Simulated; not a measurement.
# Filling a parabolic well with ω = 0.128 hartree*: electrons 22 to 25

Which level does each new electron take in a parabolic well with ω = 0.128 hartree*, and at which counts is the dot hardest to charge further? Each count tries a few candidate levels and keeps the lowest.

Program: a radial solver, version 2. Model: non-relativistic spin-polarised Kohn-Sham, LDA (Slater exchange, Perdew-Wang correlation), spherically averaged shells. All values are calculated.

**1. What is given**

```
well                     : a parabolic well with ω = 0.128 hartree*
functional               : LDA (Slater exchange, Perdew-Wang correlation)
levels                   : named by radial order: 1s, 1p, 1d, 2s, 1f and so on
units                    : effective atomic units, hartree* and bohr*
configuration carried in : 1s2 1p6 1d10 2s2 1f(up 1, down 0) (N = 21, energy 35.202432)
```

Each count now gets its runs.

**2. N = 22**

Trying: add 1f up. Settings:

```ini
kind = parabolic
xc = PW
omega = 0.128  # hartree
z = 0  # e
electrons = 22
background = 0  # e
configuration = 1s2 1p6 1d10 2s2 1f(up 2, down 0)
```

On the command line:

```bash
> python run_model.py task.json out
```

task.json names the series; the program runs every candidate in turn, and a move starts from the lowest state found so far. In the records, mag is the spin moment and err the last SCF error; their hartree and bohr are effective units.

Main fields of the result record, rounded:

```text
status: converged
energy_total [hartree]: 38.0907442
energy_kinetic [hartree]: 1.592219
energy_external [hartree]: 13.33194
energy_hartree [hartree]: 26.24673
energy_xc [hartree]: -3.080142
energy_background [hartree]: 0.0
orbitals [level, occupation, hartree, mean radius in bohr]:
  - ["1s up", 1, 2.82941, 7.17005]
  - ["1p up", 3, 2.85436, 8.12155]
  - ["1d up", 5, 2.8889, 8.77212]
  - ["2s up", 1, 2.91676, 6.56645]
  - ["1f up", 2, 2.93151, 9.28597]
  - ["1s down", 1, 2.83296, 7.04382]
  - ["1p down", 3, 2.85888, 8.06611]
  - ["1d down", 5, 2.89394, 8.75094]
  - ["2s down", 1, 2.91897, 6.63197]
r2_mean [bohr^2]: 73.97427
mag [bohr magneton]: 2
err: 1.2e-09
```

Trying: add 1f down. Changed: configuration = 1s2 1p6 1d10 2s2 1f(up 1, down 1).

Result:

```text
status: converged
energy_total [hartree]: 38.0933688
energy_kinetic [hartree]: 1.591857
energy_external [hartree]: 13.33306
energy_hartree [hartree]: 26.24572
energy_xc [hartree]: -3.077267
energy_background [hartree]: 0.0
orbitals [level, occupation, hartree, mean radius in bohr]:
  - ["1s up", 1, 2.8311, 7.10854]
  - ["1p up", 3, 2.85652, 8.09475]
  - ["1d up", 5, 2.89131, 8.76191]
  - ["2s up", 1, 2.91776, 6.59747]
  - ["1f up", 1, 2.93402, 9.28494]
  - ["1s down", 1, 2.8311, 7.10854]
  - ["1p down", 3, 2.85652, 8.09475]
  - ["1d down", 5, 2.89131, 8.76191]
  - ["2s down", 1, 2.91776, 6.59747]
  - ["1f down", 1, 2.93402, 9.28494]
r2_mean [bohr^2]: 73.98049
mag [bohr magneton]: 0
err: 1.5e-09
```

Trying: add 2p up. Changed: configuration = 1s2 1p6 1d10 2s2 1f(up 1, down 0) 2p(up 1, down 0).

Result:

```text
status: converged
energy_total [hartree]: 38.1303059
energy_kinetic [hartree]: 1.605717
energy_external [hartree]: 13.34918
energy_hartree [hartree]: 26.24003
energy_xc [hartree]: -3.064625
energy_background [hartree]: 0.0
orbitals [level, occupation, hartree, mean radius in bohr]:
  - ["1s up", 1, 2.83013, 7.29565]
  - ["1p up", 3, 2.85415, 8.17163]
  - ["1d up", 5, 2.88825, 8.80279]
  - ["2s up", 1, 2.91952, 6.61389]
  - ["1f up", 1, 2.93054, 9.30864]
  - ["2p up", 1, 2.97095, 7.58281]
  - ["1s down", 1, 2.83513, 7.38123]
  - ["1p down", 3, 2.85851, 8.2096]
  - ["1d down", 5, 2.89227, 8.81623]
  - ["2s down", 1, 2.9258, 6.56424]
r2_mean [bohr^2]: 74.06994
mag [bohr magneton]: 2
err: 1.3e-09
```

Trying: move 1f up to 1f down: the same state as a run above.

Trying: move 2s down to 1f up. Changed: configuration = 1s2 1p6 1d10 2s(up 1, down 0) 1f(up 3, down 0).

Result:

```text
status: converged
energy_total [hartree]: 38.1041023
energy_kinetic [hartree]: 1.624124
energy_external [hartree]: 13.34617
energy_hartree [hartree]: 26.23194
energy_xc [hartree]: -3.098131
energy_background [hartree]: 0.0
orbitals [level, occupation, hartree, mean radius in bohr]:
  - ["1s up", 1, 2.82253, 6.63139]
  - ["1p up", 3, 2.85181, 7.97242]
  - ["1d up", 5, 2.88772, 8.72177]
  - ["2s up", 1, 2.90167, 6.59739]
  - ["1f up", 3, 2.93083, 9.26758]
  - ["1s down", 1, 2.83261, 6.81931]
  - ["1p down", 3, 2.86036, 7.95195]
  - ["1d down", 5, 2.89647, 8.69468]
r2_mean [bohr^2]: 74.05326
mag [bohr magneton]: 4
err: 1.1e-09
```

| candidate | configuration | above the lowest (hartree*) |
| --- | --- | --- |
| add 1f up | 1s2 1p6 1d10 2s2 1f(up 2, down 0) | lowest |
| add 1f down | 1s2 1p6 1d10 2s2 1f(up 1, down 1) | 0.00262 |
| add 2p up | 1s2 1p6 1d10 2s2 1f(up 1, down 0) 2p(up 1, down 0) | 0.0396 |
| move 1f up to 1f down | 1s2 1p6 1d10 2s2 1f(up 1, down 1) | 0.00262 |
| move 2s down to 1f up | 1s2 1p6 1d10 2s(up 1, down 0) 1f(up 3, down 0) | 0.0134 |

Lowest: 1s2 1p6 1d10 2s2 1f(up 2, down 0).

From the same record, its empty bound levels (hartree) and its density (bohr, e/bohr³):

```text
empty: [["2p up", 2.9703], ["1g up", 2.9811], ["2d up", 3.0278], ["1f down", 2.9368], ["2p down", 2.9728], ["1g down", 2.9864], ["2d down", 3.0306]]
r: [0.344, 1.209, 2.073, 2.938, 3.802, 4.667, 5.531, 6.395, 7.26, 8.124, 8.989, 9.853, 10.72, 11.58, 12.45, 13.31, 14.18, 15.04, 15.9, 16.77]
n: [0.00575, 0.00544, 0.004882, 0.00426, 0.003792, 0.003638, 0.003829, 0.004234, 0.004581, 0.00456, 0.003979, 0.002929, 0.001757, 0.0008446, 0.0003161, 9.375e-05, 2.142e-05, 3.929e-06, 5.676e-07, 6.388e-08]
```

**3. 23 electrons**

Trying: add 1f up. Settings:

```ini
kind = parabolic
xc = PW
omega = 0.128  # hartree
z = 0  # e
electrons = 23
background = 0  # e
configuration = 1s2 1p6 1d10 2s2 1f(up 3, down 0)
```

Main fields of the result record, rounded:

```text
status: converged
energy_total [hartree]: 41.065137
energy_kinetic [hartree]: 1.676072
energy_external [hartree]: 14.35583
energy_hartree [hartree]: 28.26108
energy_xc [hartree]: -3.227849
energy_background [hartree]: 0.0
orbitals [level, occupation, hartree, mean radius in bohr]:
  - ["1s up", 1, 2.9172, 7.23462]
  - ["1p up", 3, 2.94171, 8.2132]
  - ["1d up", 5, 2.97549, 8.87224]
  - ["2s up", 1, 3.002, 6.62165]
  - ["1f up", 3, 3.01713, 9.38869]
  - ["1s down", 1, 2.92225, 7.04176]
  - ["1p down", 3, 2.94822, 8.12943]
  - ["1d down", 5, 2.98274, 8.84073]
  - ["2s down", 1, 3.00521, 6.72519]
r2_mean [bohr^2]: 76.19221
mag [bohr magneton]: 3
err: 1.4e-09
```

Trying: add 1f down. Changed: configuration = 1s2 1p6 1d10 2s2 1f(up 2, down 1).

Result:

```text
status: converged
energy_total [hartree]: 41.0701775
energy_kinetic [hartree]: 1.675386
energy_external [hartree]: 14.35799
energy_hartree [hartree]: 28.25914
energy_xc [hartree]: -3.222329
energy_background [hartree]: 0.0
orbitals [level, occupation, hartree, mean radius in bohr]:
  - ["1s up", 1, 2.91873, 7.17323]
  - ["1p up", 3, 2.9437, 8.18692]
  - ["1d up", 5, 2.97771, 8.86236]
  - ["2s up", 1, 3.00287, 6.65285]
  - ["1f up", 2, 3.01945, 9.3877]
  - ["1s down", 1, 2.92041, 7.10932]
  - ["1p down", 3, 2.94586, 8.15928]
  - ["1d down", 5, 2.98012, 8.85204]
  - ["2s down", 1, 3.00394, 6.6872]
  - ["1f down", 1, 3.02197, 9.38681]
r2_mean [bohr^2]: 76.20364
mag [bohr magneton]: 1
err: 7.5e-10
```

Trying: add 2p up. Changed: configuration = 1s2 1p6 1d10 2s2 1f(up 2, down 0) 2p(up 1, down 0).

Result:

```text
status: converged
energy_total [hartree]: 41.1037214
energy_kinetic [hartree]: 1.689422
energy_external [hartree]: 14.3728
energy_hartree [hartree]: 28.253
energy_xc [hartree]: -3.211497
energy_background [hartree]: 0.0
orbitals [level, occupation, hartree, mean radius in bohr]:
  - ["1s up", 1, 2.91788, 7.36573]
  - ["1p up", 3, 2.94145, 8.26418]
  - ["1d up", 5, 2.97479, 8.90238]
  - ["2s up", 1, 3.00475, 6.66317]
  - ["1f up", 2, 3.01614, 9.41016]
  - ["2p up", 1, 3.05561, 7.63018]
  - ["1s down", 1, 2.92459, 7.40094]
  - ["1p down", 3, 2.94791, 8.28016]
  - ["1d down", 5, 2.98111, 8.90801]
  - ["2s down", 1, 3.01192, 6.63612]
r2_mean [bohr^2]: 76.28225
mag [bohr magneton]: 3
err: 9.7e-10
```

Trying: move 1f up to 1f down: the same state as a run above.

Trying: move 2s down to 1f up. Changed: configuration = 1s2 1p6 1d10 2s(up 1, down 0) 1f(up 4, down 0).

Result:

```text
status: converged
energy_total [hartree]: 41.0778661
energy_kinetic [hartree]: 1.70722
energy_external [hartree]: 14.36939
energy_hartree [hartree]: 28.24818
energy_xc [hartree]: -3.246923
energy_background [hartree]: 0.0
orbitals [level, occupation, hartree, mean radius in bohr]:
  - ["1s up", 1, 2.91054, 6.68365]
  - ["1p up", 3, 2.93935, 8.06556]
  - ["1d up", 5, 2.97443, 8.82426]
  - ["2s up", 1, 2.98732, 6.66525]
  - ["1f up", 4, 3.01654, 9.37218]
  - ["1s down", 1, 2.92181, 6.8062]
  - ["1p down", 3, 2.94969, 8.01117]
  - ["1d down", 5, 2.98527, 8.78402]
r2_mean [bohr^2]: 76.26416
mag [bohr magneton]: 5
err: 1.4e-09
```

| candidate | configuration | above the lowest (hartree*) |
| --- | --- | --- |
| add 1f up | 1s2 1p6 1d10 2s2 1f(up 3, down 0) | lowest |
| add 1f down | 1s2 1p6 1d10 2s2 1f(up 2, down 1) | 0.00504 |
| add 2p up | 1s2 1p6 1d10 2s2 1f(up 2, down 0) 2p(up 1, down 0) | 0.0386 |
| move 1f up to 1f down | 1s2 1p6 1d10 2s2 1f(up 2, down 1) | 0.00504 |
| move 2s down to 1f up | 1s2 1p6 1d10 2s(up 1, down 0) 1f(up 4, down 0) | 0.0127 |

The series goes on from 1s2 1p6 1d10 2s2 1f(up 3, down 0).

**4. Electron number 24**

Trying: add 1f up. Settings:

```ini
kind = parabolic
xc = PW
omega = 0.128  # hartree
z = 0  # e
electrons = 24
background = 0  # e
configuration = 1s2 1p6 1d10 2s2 1f(up 4, down 0)
```

Main fields of the result record, rounded:

```text
status: converged
energy_total [hartree]: 44.1247046
energy_kinetic [hartree]: 1.757082
energy_external [hartree]: 15.40705
energy_hartree [hartree]: 30.3376
energy_xc [hartree]: -3.37702
energy_background [hartree]: 0.0
orbitals [level, occupation, hartree, mean radius in bohr]:
  - ["1s up", 1, 3.00394, 7.29435]
  - ["1p up", 3, 3.02807, 8.30187]
  - ["1d up", 5, 3.06112, 8.97006]
  - ["2s up", 1, 3.08631, 6.67822]
  - ["1f up", 4, 3.10186, 9.48948]
  - ["1s down", 1, 3.01033, 7.03196]
  - ["1p down", 3, 3.03641, 8.18889]
  - ["1d down", 5, 3.07044, 8.92813]
  - ["2s down", 1, 3.09047, 6.82355]
r2_mean [bohr^2]: 78.36429
mag [bohr magneton]: 4
err: 9e-10
```

Trying: add 1f down. Changed: configuration = 1s2 1p6 1d10 2s2 1f(up 3, down 1).

Result:

```text
status: converged
energy_total [hartree]: 44.1319826
energy_kinetic [hartree]: 1.756102
energy_external [hartree]: 15.41016
energy_hartree [hartree]: 30.33478
energy_xc [hartree]: -3.369053
energy_background [hartree]: 0.0
orbitals [level, occupation, hartree, mean radius in bohr]:
  - ["1s up", 1, 3.00533, 7.23269]
  - ["1p up", 3, 3.02991, 8.27586]
  - ["1d up", 5, 3.06319, 8.96035]
  - ["2s up", 1, 3.08707, 6.70982]
  - ["1f up", 3, 3.10401, 9.48845]
  - ["1s down", 1, 3.00852, 7.1025]
  - ["1p down", 3, 3.03406, 8.22012]
  - ["1d down", 5, 3.06782, 8.93986]
  - ["2s down", 1, 3.08913, 6.78205]
  - ["1f down", 1, 3.10885, 9.48681]
r2_mean [bohr^2]: 78.38011
mag [bohr magneton]: 2
err: 1.1e-09
```

Trying: add 2p up. Changed: configuration = 1s2 1p6 1d10 2s2 1f(up 3, down 0) 2p(up 1, down 0).

Result:

```text
status: converged
energy_total [hartree]: 44.1622887
energy_kinetic [hartree]: 1.770275
energy_external [hartree]: 15.42372
energy_hartree [hartree]: 30.32823
energy_xc [hartree]: -3.359932
energy_background [hartree]: 0.0
orbitals [level, occupation, hartree, mean radius in bohr]:
  - ["1s up", 1, 3.00459, 7.43086]
  - ["1p up", 3, 3.02777, 8.35365]
  - ["1d up", 5, 3.06039, 8.99967]
  - ["2s up", 1, 3.08903, 6.71382]
  - ["1f up", 3, 3.10085, 9.50983]
  - ["2p up", 1, 3.13935, 7.67693]
  - ["1s down", 1, 3.01287, 7.4135]
  - ["1p down", 3, 3.03616, 8.34724]
  - ["1d down", 5, 3.06884, 8.9975]
  - ["2s down", 1, 3.09704, 6.71233]
r2_mean [bohr^2]: 78.44908
mag [bohr magneton]: 4
err: 8.8e-10
```

Trying: move 1f up to 1f down: the same state as a run above.

Trying: move 2s down to 1f up. Changed: configuration = 1s2 1p6 1d10 2s(up 1, down 0) 1f(up 5, down 0).

Result:

```text
status: converged
energy_total [hartree]: 44.136878
energy_kinetic [hartree]: 1.787569
energy_external [hartree]: 15.41999
energy_hartree [hartree]: 30.32637
energy_xc [hartree]: -3.397046
energy_background [hartree]: 0.0
orbitals [level, occupation, hartree, mean radius in bohr]:
  - ["1s up", 1, 2.9975, 6.7326]
  - ["1p up", 3, 3.02586, 8.15618]
  - ["1d up", 5, 3.06016, 8.92457]
  - ["2s up", 1, 3.07204, 6.73436]
  - ["1f up", 5, 3.10133, 9.47481]
  - ["1s down", 1, 3.0098, 6.78565]
  - ["1p down", 3, 3.03785, 8.06639]
  - ["1d down", 5, 3.07296, 8.87092]
r2_mean [bohr^2]: 78.43012
mag [bohr magneton]: 6
err: 1.2e-09
```

| candidate | configuration | above the lowest (hartree*) |
| --- | --- | --- |
| add 1f up | 1s2 1p6 1d10 2s2 1f(up 4, down 0) | lowest |
| add 1f down | 1s2 1p6 1d10 2s2 1f(up 3, down 1) | 0.00728 |
| add 2p up | 1s2 1p6 1d10 2s2 1f(up 3, down 0) 2p(up 1, down 0) | 0.0376 |
| move 1f up to 1f down | 1s2 1p6 1d10 2s2 1f(up 3, down 1) | 0.00728 |
| move 2s down to 1f up | 1s2 1p6 1d10 2s(up 1, down 0) 1f(up 5, down 0) | 0.0122 |

Lowest: 1s2 1p6 1d10 2s2 1f(up 4, down 0).

From the same record, its empty bound levels (hartree) and its density (bohr, e/bohr³):

```text
empty: [["2p up", 3.1386], ["1g up", 3.1494], ["2d up", 3.1946], ["1f down", 3.1116], ["2p down", 3.1431], ["1g down", 3.1592], ["2d down", 3.1999]]
r: [0.3541, 1.244, 2.134, 3.023, 3.913, 4.803, 5.693, 6.583, 7.472, 8.362, 9.252, 10.14, 11.03, 11.92, 12.81, 13.7, 14.59, 15.48, 16.37, 17.26]
n: [0.005682, 0.005355, 0.004769, 0.004125, 0.003651, 0.003516, 0.003748, 0.004206, 0.004609, 0.004629, 0.004059, 0.002983, 0.001771, 0.0008278, 0.0002998, 8.368e-05, 1.803e-05, 3.009e-06, 3.929e-07, 3.989e-08]
```

**5. Electron number 25**

Trying: add 1f up. Settings:

```ini
kind = parabolic
xc = PW
omega = 0.128  # hartree
z = 0  # e
electrons = 25
background = 0  # e
configuration = 1s2 1p6 1d10 2s2 1f(up 5, down 0)
```

Main fields of the result record, rounded:

```text
status: converged
energy_total [hartree]: 47.2685601
energy_kinetic [hartree]: 1.83544
energy_external [hartree]: 16.48536
energy_hartree [hartree]: 32.47524
energy_xc [hartree]: -3.527482
energy_background [hartree]: 0.0
orbitals [level, occupation, hartree, mean radius in bohr]:
  - ["1s up", 1, 3.08968, 7.34948]
  - ["1p up", 3, 3.11345, 8.38777]
  - ["1d up", 5, 3.14584, 9.06577]
  - ["2s up", 1, 3.16971, 6.73623]
  - ["1f up", 5, 3.18571, 9.58847]
  - ["1s down", 1, 3.09726, 7.01446]
  - ["1p down", 3, 3.12349, 8.24447]
  - ["1d down", 5, 3.15707, 9.01319]
  - ["2s down", 1, 3.17478, 6.9272]
r2_mean [bohr^2]: 80.49495
mag [bohr magneton]: 5
err: 1.9e-10
```

Trying: add 1f down. Changed: configuration = 1s2 1p6 1d10 2s2 1f(up 4, down 1).

Result:

```text
status: converged
energy_total [hartree]: 47.2779208
energy_kinetic [hartree]: 1.83419
energy_external [hartree]: 16.48937
energy_hartree [hartree]: 32.4716
energy_xc [hartree]: -3.517237
energy_background [hartree]: 0.0
orbitals [level, occupation, hartree, mean radius in bohr]:
  - ["1s up", 1, 3.09094, 7.28728]
  - ["1p up", 3, 3.11516, 8.36187]
  - ["1d up", 5, 3.14776, 9.05614]
  - ["2s up", 1, 3.17037, 6.76841]
  - ["1f up", 4, 3.18772, 9.58736]
  - ["1s down", 1, 3.09548, 7.08799]
  - ["1p down", 3, 3.12115, 8.27722]
  - ["1d down", 5, 3.15446, 9.02542]
  - ["2s down", 1, 3.17339, 6.88222]
  - ["1f down", 1, 3.19472, 9.585]
r2_mean [bohr^2]: 80.51448
mag [bohr magneton]: 3
err: 1.6e-09
```

Trying: add 2p up. Changed: configuration = 1s2 1p6 1d10 2s2 1f(up 4, down 0) 2p(up 1, down 0).

Result:

```text
status: converged
energy_total [hartree]: 47.3051289
energy_kinetic [hartree]: 1.848464
energy_external [hartree]: 16.50173
energy_hartree [hartree]: 32.46468
energy_xc [hartree]: -3.509743
energy_background [hartree]: 0.0
orbitals [level, occupation, hartree, mean radius in bohr]:
  - ["1s up", 1, 3.09031, 7.49129]
  - ["1p up", 3, 3.11312, 8.44027]
  - ["1d up", 5, 3.14508, 9.09483]
  - ["2s up", 1, 3.1724, 6.76589]
  - ["1f up", 4, 3.18469, 9.60776]
  - ["2p up", 1, 3.22219, 7.72306]
  - ["1s down", 1, 3.1, 7.41876]
  - ["1p down", 3, 3.12331, 8.41083]
  - ["1d down", 5, 3.15551, 9.08476]
  - ["2s down", 1, 3.1812, 6.79324]
r2_mean [bohr^2]: 80.57485
mag [bohr magneton]: 5
err: 9.7e-11
```

Trying: move 1f up to 1f down: the same state as a run above.

Trying: move 2s down to 1f up. Changed: configuration = 1s2 1p6 1d10 2s(up 1, down 0) 1f(up 6, down 0).

Result:

```text
status: converged
energy_total [hartree]: 47.2802326
energy_kinetic [hartree]: 1.865366
energy_external [hartree]: 16.49775
energy_hartree [hartree]: 32.46546
energy_xc [hartree]: -3.548352
energy_background [hartree]: 0.0
orbitals [level, occupation, hartree, mean radius in bohr]:
  - ["1s up", 1, 3.08343, 6.77858]
  - ["1p up", 3, 3.11139, 8.24447]
  - ["1d up", 5, 3.14496, 9.02283]
  - ["2s up", 1, 3.15588, 6.80464]
  - ["1f up", 6, 3.18523, 9.57557]
  - ["1s down", 1, 3.09662, 6.75799]
  - ["1p down", 3, 3.1249, 8.11761]
  - ["1d down", 5, 3.15957, 8.95543]
r2_mean [bohr^2]: 80.55544
mag [bohr magneton]: 7
err: 5.1e-10
```

| candidate | configuration | above the lowest (hartree*) |
| --- | --- | --- |
| add 1f up | 1s2 1p6 1d10 2s2 1f(up 5, down 0) | lowest |
| add 1f down | 1s2 1p6 1d10 2s2 1f(up 4, down 1) | 0.00936 |
| add 2p up | 1s2 1p6 1d10 2s2 1f(up 4, down 0) 2p(up 1, down 0) | 0.0366 |
| move 1f up to 1f down | 1s2 1p6 1d10 2s2 1f(up 4, down 1) | 0.00936 |
| move 2s down to 1f up | 1s2 1p6 1d10 2s(up 1, down 0) 1f(up 6, down 0) | 0.0117 |

Lowest: 1s2 1p6 1d10 2s2 1f(up 5, down 0).

**6. Trends over these counts**

| N | configuration | unpaired | chemical potential (hartree*) | addition energy (hartree*) | rms radius (bohr*) |
| --- | --- | --- | --- | --- | --- |
| 22 | 1s2 1p6 1d10 2s2 1f(up 2, down 0) | 2 | 2.888 | 0.0861 | 8.60 |
| 23 | 1s2 1p6 1d10 2s2 1f(up 3, down 0) | 3 | 2.974 | 0.0852 | 8.73 |
| 24 | 1s2 1p6 1d10 2s2 1f(up 4, down 0) | 4 | 3.060 | 0.0843 | 8.85 |
| 25 | 1s2 1p6 1d10 2s2 1f(up 5, down 0) | 5 | 3.144 | - | 8.97 |

Chemical potential E(N) - E(N-1); addition energy E(N+1) + E(N-1) - 2E(N).

Density of N = 25:

r (bohr*), 1000 × density and a bar:
```
     0.36       5.65 ##############################
     1.71       5.04 ###########################
     3.06       4.07 ######################
     4.42       3.48 ##################
     5.77       3.71 ####################
     7.12       4.44 ########################
     8.47       4.66 #########################
     9.83       3.60 ###################
    11.18       1.78 #########
    12.53       0.51 ###
    13.89       0.08 
    15.24       0.01 
    16.59       0.00 
    17.94       0.00
```

**7. What came out**

```
               quantity                              value
     closed shells at N                 none in this range
most unpaired electrons                        5 at N = 25
configuration at N = 25  1s2 1p6 1d10 2s2 1f(up 5, down 0)
```

What this shows: No closed-shell configuration falls in this range. The largest moment in range is 5, first at N = 25: exchange favours parallel spins in open shells. Spherical averaging forbids deformation, and the greedy search can miss a lower configuration.
